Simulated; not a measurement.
# Iron, hcp under revPBE: from relaxation to bulk modulus, part 3 of 3

The plan for iron in the hcp structure: relax it, solve it on a dense k-mesh, then scale the cell to 7 volumes from 88 to 112 % of the relaxed one and try a fit of the equation of state. The start is antiferromagnetic (alternate layers). The k-meshes are 14×14×8 for the relaxation; 24×24×13 for the dense run; 16×16×9 for the volumes.

DFT, revPBE, plane waves (420 eV) with PAW, scalar-relativistic.

**11. Energy and pressure against volume**

This is Fe in the hcp structure; at room conditions it is bcc.

The cell was scaled evenly, with its shape and the fractional positions fixed.

| V (Å³/atom) | E − lowest (meV/atom) | P from the stress (GPa) | largest moment (μB) |
| --- | --- | --- | --- |
| 9.113 | 161.2 | 47.20 | 0.00 |
| 9.528 | 65.5 | 27.79 | 0.00 |
| 9.942 | 14.8 | 12.29 | 0.00 |
| 10.356 | 0.0 | -0.10 | 0.00 |
| 10.770 | 13.1 | -7.54 | 0.65 |
| 11.185 | 34.1 | -8.38 | 1.34 |
| 11.599 | 55.3 | -9.56 | 1.74 |

No single fit is made: the magnetic state changes along the curve.

**12. Summary of results**

The summary covers parts 1 to 3.

| quantity | value |
| --- | --- |
| space group (spins left aside) | P6_3/mmc (No. 194) |
| conventional cell | a = 2.474 Å, c = 3.908 Å (c/a = 1.580) |
| volume | 10.356 Å³/atom |
| shortest distance | 2.420 Å |
| gap on the mesh | none (levels filled in part) |
| magnetic state | non-magnetic |
| relative to bcc, ferromagnetic | +137 meV/atom |

**Reading.** From the guessed start the volume shrank by 12.1 % in 10 steps. It lies 137 meV/atom above the element's reference form at the same level (bcc, ferromagnetic, from a run of its own); part of this is magnetic energy, as this run has no moments. The moments die out: the run ends non-magnetic. No gap shows: it is a metal or semimetal at this level. Relaxation kept the symmetry; phonons were not checked.

Cost: 9 timed runs behind this (inputs of 2 atoms) needed 20 s to 2.8 min of wall time each (median 22 s), on 2 threads of Arm Neoverse V1. For example: revPBE equation of state (7 runs), 20 to 36 s each; revPBE relaxation, 2 min. This isn't a like-for-like benchmark. The hosts were shared, so the times are rough. The program was a development build.
